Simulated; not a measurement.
This script for a ladder of basis sets of H3O2Sn, SMILES [OH][SnH][OH] with the program through its Python package holds a mistake.

`h3o2sn_basis.py`
```python
'''Basis-set convergence for H3O2Sn.'''

from dataclasses import dataclass

import dft


@dataclass
class Settings:
    xc: str = 'b3lyp'


settings = Settings()

GEOMETRY = '''
O    -1.34620   -0.76830   -0.23770
Sn    0.32950    0.22000   -0.45870
O     1.36380    0.02860    1.18830
H    -1.81010   -0.52210   -1.09260
H     0.03650    1.91350   -0.78020
H     3.47104   -2.20296    3.17426
'''

mol = dft.Crystal.molecule()
for line in GEOMETRY.strip().splitlines():
    symbol, *xyz = line.split()
    mol = mol.atom(symbol, [float(v) for v in xyz])

calculation = mol.calculation().functional(settings.xc).spin('collinear', total=1)

energies = {}
for basis in ['def2-SVP', 'def2-SVPD', 'def2-TZVP', 'def2-TZVPP']:
    summary = calculation.basis(gaussian=basis).run(threads=1, backend='cpu').report
    size = summary['n_frozen'] + summary['n_occupied'][0] + summary['n_virtual'][0]
    energies[basis] = (summary['reference_energy_ev'] / 27.211386246, summary['free_energy_ev'] / 27.211386246)
    print(f'{basis:14s} {size:4d} orbitals  reference {energies[basis][0]:14.6f} Ha  total {energies[basis][1]:14.6f} Ha')

last = energies['def2-TZVPP'][1]
for basis, (_, total) in energies.items():
    print(f'{basis:14s} lies {27.211386 * (total - last):9.4f} eV above def2-TZVPP')
```

```console
$ python h3o2sn_basis.py
def2-SVP         69 orbitals  reference    -366.306076 Ha  total    -366.306076 Ha
def2-SVPD       102 orbitals  reference    -366.332164 Ha  total    -366.332164 Ha
def2-TZVP       130 orbitals  reference    -366.521088 Ha  total    -366.521088 Ha
def2-TZVPP      154 orbitals  reference    -366.522977 Ha  total    -366.522977 Ha
def2-SVP       lies    5.9022 eV above def2-TZVPP
def2-SVPD      lies    5.1923 eV above def2-TZVPP
def2-TZVP      lies    0.0514 eV above def2-TZVPP
def2-TZVPP     lies    0.0000 eV above def2-TZVPP
```

The script ran to its end, but the result can't be trusted. Why?

The fault: one atom is pulled far from the rest. Mended:

```diff
--- before
+++ after
@@ -20,3 +20,3 @@
 H     0.03650    1.91350   -0.78020
-H     3.47104   -2.20296    3.17426
+H     1.46850   -0.93560    1.33480
 '''
```

With that change:

```console
$ python h3o2sn_basis.py
def2-SVP         69 orbitals  reference    -366.474434 Ha  total    -366.474434 Ha
def2-SVPD       102 orbitals  reference    -366.502695 Ha  total    -366.502695 Ha
def2-TZVP       130 orbitals  reference    -366.689768 Ha  total    -366.689768 Ha
def2-TZVPP      154 orbitals  reference    -366.693255 Ha  total    -366.693255 Ha
def2-SVP       lies    5.9544 eV above def2-TZVPP
def2-SVPD      lies    5.1854 eV above def2-TZVPP
def2-TZVP      lies    0.0949 eV above def2-TZVPP
def2-TZVPP     lies    0.0000 eV above def2-TZVPP
```

Reading the output:
- The drop along the ladder measures the basis error, and is no property of the molecule.
- The geometry is a force-field or estimated start, not a minimum of this method, and the last set is no limit. Much of the fall in a total is atomic energy, which cancels in bond and reaction energies.
- def2 sets replace the cores of elements past krypton by effective core potentials.
- The run takes the species as open-shell (spin multiplicity 2), which needn't be its ground state.
- b3lyp holds the VWN-RPA fit, as in Gaussian; the form of ORCA and Turbomole is b3lyp5.
- Hardware and time: 21 s on 1 thread of Arm Neoverse V1, with other jobs on the host, peak memory 0.38 GiB.
